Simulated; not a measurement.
# AgCl4: one candidate of a structure search

The task: take a trial cell of AgCl4 to zero force and stress.

Method: DFT PBE, scalar-relativistic, plane waves, PAW.

2 further runs of the same task are left out: 1 that didn't finish, 1 set aside as unsound or not needed.

### Step 1. The starting structure

Symmetry: P4/mmm, No. 123, tetragonal system. Conventional cell: a = 4.414 Å, b = 4.414 Å, c = 6.242 Å, α = 90.00°, β = 90.00°, γ = 90.00°. Around Ag (site symmetry 4/mmm) lie 8 Cl at 2.70 Å. Cl (site symmetry 2mm) is surrounded by 2 Ag at 2.70 Å.

Coordinates:

```
CELL_PARAMETERS angstrom
4.41398 0.00000 0.00000
0.00000 4.41398 0.00000
0.00000 0.00000 6.24231
ATOMIC_POSITIONS crystal
Ag 0.00000 0.00000 0.00000
Cl 0.50000 0.00000 0.25000
Cl 0.00000 0.50000 0.75000
Cl 0.50000 0.00000 0.75000
Cl 0.00000 0.50000 0.25000
```

Recipe of the guess: ordered vacancies on the cation sites of fluorite (P4/mmm, No. 123). Its size is a rough estimate.

### Step 2. The guess as it stands, on a coarse mesh

File input.yaml:

```yaml
crystal:
  lattice:
    - [4.41398052, 0.0, 0.0]
    - [0.0, 4.41398052, 0.0]
    - [0.0, 0.0, 6.24231111]
  atoms:
    - { symbol: Ag, position: [0.0, 0.0, 0.0] }
    - { symbol: Cl, position: [0.5, 0.0, 0.25] }
    - { symbol: Cl, position: [0.0, 0.5, 0.75] }
    - { symbol: Cl, position: [0.5, 0.0, 0.75] }
    - { symbol: Cl, position: [0.0, 0.5, 0.25] }
basis:
  ecutwfc: 420
kpoints:
  mp_grid: { grid: [4, 4, 4] }
hamiltonian:
  xc: pbe
scf:
  occupations: { method: gaussian, width: 0.1 }
  lower_state_search: "off"
output:
  forces: true
  stress: true
  eigenvalues: true
```

The run is started by

```sh
> dft run input.yaml --threads 1 --pin off --max-ram 2048MiB --backend cpu --events-out ev --progress --plain --runs-dir out
```

Output, cut to the lines that bear on the results:

```text
[...]
SCF converged after 8 iterations
Free energy (F): -11907.478040 eV
[...]
E sigma→0 (E₀):  -11907.451657 eV
Entropy (-TS):   -0.052767 eV (-10.553 meV/atom)
Fermi energy:    3.360153 eV
[...]
--- Forces (eV/Å), atoms counted from 1 ---
  atom   1  Ag    -0.00000000    -0.00000000     0.00000000
  atom   2  Cl     0.00000000     0.00000000     0.09152007
  atom   3  Cl     0.00000000     0.00000000    -0.09152007
  atom   4  Cl     0.00000000     0.00000000    -0.09152007
  atom   5  Cl     0.00000000     0.00000000     0.09152007
[...]
--- Stress (GPa, compression-positive) ---
        0.293580       0.000000       0.000000
        0.000000       0.293580       0.000000
        0.000000       0.000000       0.818226
  P = ⅓ Tr σ = 0.4685 GPa (4.685 kbar)
--- Band table (eV; the first three rows and the last of 18) ---
[...]
```

It took 6.2 s on 1 thread of Arm Neoverse N1, shared host; peak memory 0.36 GiB.

Read-out: pressure 0.5 GPa, largest force 0.09 eV/Å, gap on this mesh none (metal). The coarse relaxation is skipped.

### Step 3. Spin check on a coarse mesh

input.yaml, as its differences from that of step 2:

```diff
@@ -6,3 +6,3 @@
   atoms:
-    - { symbol: Ag, position: [0.0, 0.0, 0.0] }
+    - { symbol: Ag, position: [0.0, 0.0, 0.0], spin: 1.0 }
     - { symbol: Cl, position: [0.5, 0.0, 0.25] }
@@ -24 +24,4 @@
   eigenvalues: true
+  populations: true
+magnetization:
+  spin_polarized: true
```

The run is started by

```sh
> dft run input.yaml --threads 1 --pin off --max-ram 2048MiB --backend cpu --events-out ev --progress --plain --runs-dir out
```

Output, cut to the lines that bear on the results:

```text
[...]
SCF converged after 21 iterations
Magnetization: 1.2768 μB (24.1384 up, 22.8616 down)
Absolute magnetization: 1.3023 μB (∫|ρ↑−ρ↓|, with the PAW one-centre terms)
Spin contamination: 0.0017 ħ² per cell (⟨S²⟩ above its minimum at these occupations)
[...]
        0.000000       0.461786       0.000000
        0.000000       0.000000       0.900912
  P = ⅓ Tr σ = 0.6082 GPa (6.082 kbar)
--- Band table (eV; the first three rows and the last of 36) ---
[...]
--- Löwdin populations: 5 sites ---
  site symbol       q [e]    m [muB]
     0     Ag     18.1393     0.1549
     1     Cl      7.1768     0.2813
     2     Cl      7.1768     0.2813
     3     Cl      7.1768     0.2813
     4     Cl      7.1768     0.2813
  spilling = 0.003266 (of n_electrons = 47.000000)
```

Run time: 30 s. Hardware: 1 thread of Arm Neoverse N1, shared host; peak memory 0.39 GiB.

Per atom:

```csv
atom,moment in the atom's sphere (μB),Löwdin electrons
Ag1,0.18,18.14
Cl2,0.25,7.18
Cl3,0.25,7.18
Cl4,0.25,7.18
Cl5,0.25,7.18
```

The Löwdin counts miss 0.15 of the 47 electrons, which the atomic orbitals do not span, so they are no charges.

The same cell is solved with trial moments on Ag. The largest site moment that stays is 0.25 μB and the cell's total 1.28 μB. The workflow keeps spin only above 0.25 μB on a site, so the next run goes without spin, although a moment survived, so a magnetic state may lie a little lower.

(Continued in part 2 of 3.)
